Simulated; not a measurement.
# FrI (CsCl type): response to moved atoms and strain, part 2 of 2

How does FrI (CsCl type) push back when it is distorted? Each run changes the relaxed cell in one way. This structure was made by substitution into a known type, so it needn't be the compound's stable form.

DFT PBE, scalar-relativistic, plane waves, PAW.

## (6) All atoms moved at random (σ = 0.03 Å), cell strained at random (1 %)

input.yaml

```yaml
crystal:
  lattice:
    - [4.7664481066, -0.0092469345, -0.0095500523]
    - [-0.0092469345, 4.8283186345, -0.0792493894]
    - [-0.0095500523, -0.0792493894, 4.7573288457]
  atoms:
    - { symbol: Fr, position: [0.0033266395, 0.0014336108, -0.0034885428] }
    - { symbol: I, position: [0.4966733605, 0.4985663892, 0.5034885428] }
basis:
  ecutwfc: 600
  ecutrho_ratio: 5
kpoints:
  mp_grid: { grid: [6, 6, 6] }
hamiltonian:
  xc: pbe
scf:
  occupations: { method: gaussian, width: 0.05 }
output:
  forces: true
  stress: true
  eigenvalues: true
```

Started as:

```bash
$ dft run input.yaml --threads 2 --pin off --max-ram 3072MiB --backend cpu --events-out ev --progress --plain --runs-dir out
```

Standard output (excerpt; [...] marks lines left out):

```text
Warning: RAYON_NUM_THREADS=2 ignored (pool sized by the plan → 2); use --threads N
[...]
Pseudopotentials: kind: paw
Pseudopotential: Fr, paw, valence charge 19, recommended cutoff 480 eV (normal), Fr.paw
Pseudopotential: I, paw, valence charge 17, recommended cutoff 420 eV (normal), I.paw
Functional definition: PBE
[...]
Crystal: 2 atoms, lattice volume = 109.454 Å³
Basis set: ecut = 600 eV, 3691 PW (Γ), exchange–correlation on 90×90×90 points (8 copies of the dense FFT grid, shifted against one another)
Bands: 22, of which v1, the nominal top of the filled ones, is band 18 counted from 1 (17 counted from 0)
Symmetry: 1 space group operations
Space group: P1 (ITA 1), of the structure as read, at distance tolerance 4.8e-5 Å
k-points: 112 of 216 (time reversal used)
[...]
SCF iter   1: F=—  HF=-22234.268732 eV  |F-HF|=—  |Δ(HF+E_count)|=         —  Δρ=6.16e-2  dr2=1.10e1  ethr=3.10e-3  ⟨swp⟩=7.9  Hψ=13404  notcnv=0
[...]
SCF iter   8: F=-22230.019523 eV  HF=-22230.019523 eV  |F-HF|=3.68e-8  |Δ(HF+E_count)|=   1.01e-6  Δρ=5.68e-6  dr2=5.67e-8  ethr=2.78e-10  ⟨swp⟩=10.4  Hψ=16073  notcnv=0
[...]
SCF converged after 8 iterations
Free energy (F): -22230.019523 eV
[...]
E sigma→0 (E₀):  -22230.019523 eV
Fermi energy:    5.749134 eV
[...]
--- Forces (eV/Å), atoms counted from 1 ---
  atom   1  Fr    -0.01343408    -0.00285717     0.01224253
  atom   2  I      0.01342407     0.00285667    -0.01224088
[...]
--- Stress (GPa, compression-positive) ---
       -0.160133       0.018814       0.013436
        0.018814      -0.354947       0.111618
        0.013436       0.111618      -0.133288
  P = ⅓ Tr σ = -0.2161 GPa (-2.161 kbar)
--- Band table (eV; the first three rows and the last of 112) ---
  k-point 0: bands = ["-47.2644", "-47.2628", "-47.2620", "-47.2595", "-47.2589", "-38.6419", "-38.6416", "-38.6413", "-38.6397", "-38.6387", "-18.2554", "-6.3217", "-1.9397", "-1.9214", "-1.9166", "4.0585", "4.1034", "4.1109", "7.3513", "8.5475", "8.5778", "12.0390"]
[...]
```

It took 22 s on 2 threads of Arm Neoverse V1, shared host; peak memory 0.78 GiB.

Read off: volume 54.727 Å³/atom, pressure -0.22 GPa, gap on the mesh 3.20 eV.

## (7) All atoms moved at random (σ = 0.03 Å), cell strained at random (1 %)

input.yaml

```yaml
crystal:
  lattice:
    - [4.7018326907, 0.0446924334, 0.0172546104]
    - [0.0446924334, 4.6719899714, 0.0290966316]
    - [0.0172546104, 0.0290966316, 4.7520359354]
  atoms:
    - { symbol: Fr, position: [-0.0014093648, -0.0004087603, -0.003126567] }
    - { symbol: I, position: [0.5014093648, 0.5004087603, 0.503126567] }
basis:
  ecutwfc: 600
  ecutrho_ratio: 5
kpoints:
  mp_grid: { grid: [6, 6, 6] }
hamiltonian:
  xc: pbe
scf:
  occupations: { method: gaussian, width: 0.05 }
output:
  forces: true
  stress: true
  eigenvalues: true
```

Started as:

```bash
$ dft run input.yaml --threads 2 --pin off --max-ram 3072MiB --backend cpu --events-out ev --progress --plain --runs-dir out
```

Standard output (excerpt; [...] marks lines left out):

```text
Warning: RAYON_NUM_THREADS=2 ignored (pool sized by the plan → 2); use --threads N
[...]
[... 4 set-up lines as earlier in the session ...]
[...]
Crystal: 2 atoms, lattice volume = 104.373 Å³
Basis set: ecut = 600 eV, 3487 PW (Γ), exchange–correlation on 90×90×90 points (8 copies of the dense FFT grid, shifted against one another)
Bands: 22, of which v1, the nominal top of the filled ones, is band 18 counted from 1 (17 counted from 0)
[... 1 set-up line as earlier in the session ...]
Space group: P1 (ITA 1), of the structure as read, at distance tolerance 4.7e-5 Å
k-points: 112 of 216 (time reversal used)
[...]
SCF iter   1: F=—  HF=-22234.238477 eV  |F-HF|=—  |Δ(HF+E_count)|=         —  Δρ=6.28e-2  dr2=1.08e1  ethr=3.10e-3  ⟨swp⟩=7.9  Hψ=13326  notcnv=0
[...]
SCF iter   8: F=-22230.020679 eV  HF=-22230.020679 eV  |F-HF|=3.21e-8  |Δ(HF+E_count)|=   7.36e-7  Δρ=4.85e-6  dr2=3.62e-8  ethr=2.78e-10  ⟨swp⟩=9.4  Hψ=15452  notcnv=0
[...]
SCF converged after 8 iterations
Free energy (F): -22230.020679 eV
[...]
E sigma→0 (E₀):  -22230.020679 eV
Fermi energy:    6.253369 eV
[...]
--- Forces (eV/Å), atoms counted from 1 ---
  atom   1  Fr     0.00693424    -0.00000728     0.01731435
  atom   2  I     -0.00693220    -0.00000225    -0.01727099
[...]
--- Stress (GPa, compression-positive) ---
        0.249832      -0.089982      -0.025739
       -0.089982       0.349810      -0.056144
       -0.025739      -0.056144       0.084727
  P = ⅓ Tr σ = 0.2281 GPa (2.281 kbar)
--- Band table (eV; the first three rows and the last of 112) ---
  k-point 0: bands = ["-46.7367", "-46.7353", "-46.7342", "-46.7327", "-46.7315", "-38.2283", "-38.2273", "-38.2273", "-38.2258", "-38.2245", "-17.7385", "-5.9409", "-1.4209", "-1.4082", "-1.3922", "4.5091", "4.5485", "4.5732", "7.9105", "8.9349", "8.9711", "12.5965"]
[...]
```

Wall time 27 s (2 threads of Arm Neoverse V1, shared host); peak memory 0.76 GiB.

This gives: volume 52.186 Å³/atom, pressure 0.23 GPa, gap on the mesh 3.31 eV.

## (8) Results

The summary covers parts 1 to 2.

| change | change of free energy (meV/atom) | largest force (eV/Å) | largest change of stress (GPa) |
| --- | --- | --- | --- |
| atom 1 (Fr) moved 0.2 Å along x | 5.21 | 0.105 | 0.11 |
| atom 1 (Fr) moved 0.02 Å along z | 0.05 | 0.010 | 0.00 |
| strain e6 = -0.02, atoms carried along | 0.28 | 0.000 | 0.09 |
| strain e3 = -0.02, atoms carried along | 1.43 | 0.000 | 0.42 |
| all atoms moved at random (σ = 0.03 Å), cell strained at random (1 %) | 2.28 | 0.018 | 0.36 |
| all atoms moved at random (σ = 0.03 Å), cell strained at random (1 %) | 1.70 | 0.019 | 0.34 |

Moving atom 1 by 0.20 Å meets a restoring force of 0.105 eV/Å along the move, a force constant of about 0.5 eV/Å². Moving atom 1 by 0.02 Å meets a restoring force of 0.010 eV/Å along the move, a force constant of about 0.5 eV/Å². The strain e6 = -0.02 changes that stress component by +0.09 GPa (compression positive), a ratio of 4 GPa; that is a secant over a finite strain with the atoms carried along, not the elastic constant. The strain e3 = -0.02 changes that stress component by +0.42 GPa (compression positive), a ratio of 21 GPa; that is a secant over a finite strain with the atoms carried along, not the elastic constant. No change lowers the energy by more than 0.5 meV/atom; other distortions weren't tried. Spin–orbit coupling is left out, though the cell holds Fr; in elements this heavy it can shift levels and gaps by tenths of an eV. No dispersion term is included, so distances between weakly bound layers or units are the least certain numbers.

These are semilocal Kohn-Sham gaps, which aren't the measured quantity. Such gaps usually fall short of the measured ones; spin-orbit coupling, left out here, narrows gaps with I, so the two errors partly cancel.
